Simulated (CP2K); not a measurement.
# GFN2-xTB run of Si2H4ClF (SMILES F[SiH]([SiH3])Cl)

Aim: the energy change on altering one bond length of Si2H4ClF at GFN2-xTB, from 2 runs. 

The results are computed with CP2K 2026.2.

3 further runs of the same task are left out: 3 set aside as unsound or not needed.

## 1. The structure to begin with

Si2H4ClF has 8 atoms, charge 0, and is taken as a singlet. SMILES: `F[SiH]([SiH3])Cl`. Geometry: relaxed at PBE0-D4/def2-TZVP.

Bond lengths: F1–Si2 1.597 Å, Si2–Si3 2.339 Å, Si2–Cl4 2.049 Å, Si2–H5 1.481 Å, Si3–H6 1.487 Å, Si3–H7 1.486 Å, Si3–H8 1.485 Å. Some angles: F1–Si2–Si3 109.8°, F1–Si2–Cl4 107.9°, Si3–Si2–Cl4 109.0°, F1–Si2–H5 107.2°, Si3–Si2–H5 115.4°, Cl4–Si2–H5 107.3°, Si2–Si3–H6 110.0°, Si2–Si3–H7 108.3°, Si2–Si3–H8 109.2°, H6–Si3–H7 109.5°.

## 2. The energy at GFN2-xTB

Contents of run.inp:

```
&FORCE_EVAL
    METHOD QUICKSTEP
    &DFT
        CHARGE 0
        MULTIPLICITY 1
        &QS
            METHOD XTB
            EPS_DEFAULT 1.0E-10
            &XTB
                GFN_TYPE TBLITE
                &TBLITE
                    METHOD GFN2
                &END TBLITE
                CHECK_ATOMIC_CHARGES F
            &END XTB
        &END QS
        &POISSON
            PERIODIC NONE
            POISSON_SOLVER ANALYTIC
        &END POISSON
        &SCF
            SCF_GUESS ATOMIC
            EPS_SCF 1.0E-07
            MAX_SCF 150
            ADDED_MOS 8
            &DIAGONALIZATION
                ALGORITHM STANDARD
            &END DIAGONALIZATION
            &MIXING
                METHOD DIRECT_P_MIXING
                ALPHA 0.4
            &END MIXING
            &SMEAR ON
                METHOD FERMI_DIRAC
                ELECTRONIC_TEMPERATURE [K] 300
            &END SMEAR
        &END SCF
        &PRINT
            &MOMENTS
                PERIODIC F
                REFERENCE COM
                MAX_MOMENT 1
            &END MOMENTS
            &MO ON
                ENERGIES T
                OCCUPATION_NUMBERS T
                NDIGITS 6
                &EACH
                    QS_SCF 0
                &END EACH
                ADD_LAST NUMERIC
            &END MO
            &HIRSHFELD OFF
            &END HIRSHFELD
        &END PRINT
    &END DFT
    &SUBSYS
        &CELL
            ABC [angstrom] 12.9 13.5 13.9
            PERIODIC NONE
        &END CELL
        &COORD
            F     -1.329000     1.796800     0.161200
            Si    -0.382900     0.812800    -0.667700
            Si     0.539000    -0.793000     0.761300
            Cl    -1.534100    -0.130100    -2.075900
            H      0.596600     1.655400    -1.392300
            H      1.355700    -0.131100     1.812300
            H      1.403500    -1.693800    -0.044400
            H     -0.556600    -1.574100     1.389600
        &END COORD
        &TOPOLOGY
            &CENTER_COORDINATES
            &END CENTER_COORDINATES
        &END TOPOLOGY
    &END SUBSYS
&END FORCE_EVAL

&GLOBAL
    PROJECT run
    RUN_TYPE ENERGY
    PRINT_LEVEL MEDIUM
&END GLOBAL
```

Run with:

```bash
$ OMP_NUM_THREADS=1 cp2k.psmp run.inp > run.out
```

The program printed, shortened:

```text
CP2K| version string:                                       CP2K version 2026.2
[...]
 GLOBAL| Method name                                                        CP2K
[...]
 GLOBAL| Run type                                                         ENERGY
[...]
                             - Atoms:                                          8
[...]
                             - Spherical basis functions:                     35
[...]
 Number of electrons:                                                         26
[...]
  *** SCF run converged in    22 steps ***
[...]
  Fermi energy:                                                -0.25530223449991
[...]
 TB_DIPOLE| Moment [Debye]          2.52443241      -0.58526619       1.49223275
 TB_DIPOLE| Derivative [a.u.]       0.00000000       0.00000000       0.00000000
[...]
 ENERGY| Total FORCE_EVAL ( QS ) energy [hartree]            -14.878088561272783
[...]
```

Run time: 0.22 s. Hardware: 1 thread of Arm Neoverse V2, shared host.

## 3. The distorted shape

Contents of qs.inp:

```
&GLOBAL
  PROJECT_NAME qs
  RUN_TYPE ENERGY
  PRINT_LEVEL MEDIUM
&END

&FORCE_EVAL
  METHOD Quickstep
  &DFT
    CHARGE 0
    MULTIPLICITY 1
    &QS
      METHOD XTB
      EPS_DEFAULT 1.0E-10
      &XTB
        GFN_TYPE TBLITE
        &TBLITE
          METHOD GFN2
        &END
        CHECK_ATOMIC_CHARGES F
      &END
    &END
    &POISSON
      PERIODIC NONE
      POISSON_SOLVER ANALYTIC
    &END
    &SCF
      SCF_GUESS ATOMIC
      EPS_SCF 1.0E-07
      MAX_SCF 150
      ADDED_MOS 8
      &DIAGONALIZATION
        ALGORITHM STANDARD
      &END
      &MIXING
        METHOD DIRECT_P_MIXING
        ALPHA 0.4
      &END
      &SMEAR ON
        METHOD FERMI_DIRAC
        ELECTRONIC_TEMPERATURE [K] 300
      &END
    &END
    &PRINT
      &MOMENTS
        PERIODIC F
        REFERENCE COM
        MAX_MOMENT 1
      &END
      &MO ON
        ENERGIES T
        OCCUPATION_NUMBERS T
        NDIGITS 6
        &EACH
          QS_SCF 0
        &END
        ADD_LAST NUMERIC
      &END
      &HIRSHFELD OFF
      &END
    &END
  &END
  &SUBSYS
    &CELL
      ABC [angstrom] 12.9 13.5 13.9
      PERIODIC NONE
    &END
    &COORD
      F     -1.475946     1.670392     0.269905
      Si    -0.529846     0.686392    -0.558995
      Si     0.392054    -0.919408     0.870005
      Cl    -1.681046    -0.256508    -1.967195
      H      0.596600     1.655400    -1.392300
      H      1.208754    -0.257508     1.921005
      H      1.256554    -1.820208     0.064305
      H     -0.703546    -1.700508     1.498305
    &END
    &TOPOLOGY
      &CENTER_COORDINATES
      &END
    &END
  &END
&END
```

Run with:

```bash
$ OMP_NUM_THREADS=1 cp2k.psmp qs.inp > qs.out
```

The program printed, shortened:

```text
CP2K| version string:                                       CP2K version 2026.2
[...]
 GLOBAL| Method name                                                        CP2K
[...]
 GLOBAL| Run type                                                         ENERGY
[...]
                             - Atoms:                                          8
[...]
                             - Spherical basis functions:                     35
[...]
 Number of electrons:                                                         26
[...]
  *** SCF run converged in    23 steps ***
[...]
  Fermi energy:                                                -0.26096646043743
[...]
 TB_DIPOLE| Moment [Debye]          2.24032679      -0.80142743       1.64098873
 TB_DIPOLE| Derivative [a.u.]       0.00000000       0.00000000       0.00000000
[...]
 ENERGY| Total FORCE_EVAL ( QS ) energy [hartree]            -14.866292386941485
[...]
```

It took 0.22 s on 1 thread of Arm Neoverse V2, shared host.

## 4. What came out

Level: GFN2-xTB.

```
                                                          quantity          value
                                         first shape: total energy   -14.87809 Eh
            first shape: dipole moment (from atomic charges alone)         2.99 D
                                          first shape: HOMO energy      -10.51 eV
                                          first shape: LUMO energy       -6.05 eV
                                        first shape: HOMO–LUMO gap        4.46 eV
                                    first shape: dispersion energy  -14.21 kJ/mol
                                     distorted shape: total energy   -14.86629 Eh
        distorted shape: dipole moment (from atomic charges alone)         2.89 D
                                      distorted shape: HOMO energy      -10.54 eV
                                      distorted shape: LUMO energy       -6.21 eV
                                    distorted shape: HOMO–LUMO gap        4.33 eV
                                distorted shape: dispersion energy  -15.27 kJ/mol
energy change with the Si2–H5 bond stretched from 1.481 to 1.704 Å       0.321 eV
```

What this shows: With the Si2–H5 bond stretched from 1.481 to 1.704 Å the energy rises by 0.32 eV (7.4 kcal/mol). The first shape isn't relaxed at this level, so the change isn't measured from a minimum. The dipole (first shape) comes from point charges on the atoms alone, without atomic dipoles, so it is partial. The dipole (distorted shape) comes from point charges on the atoms alone, without atomic dipoles, so it is partial.
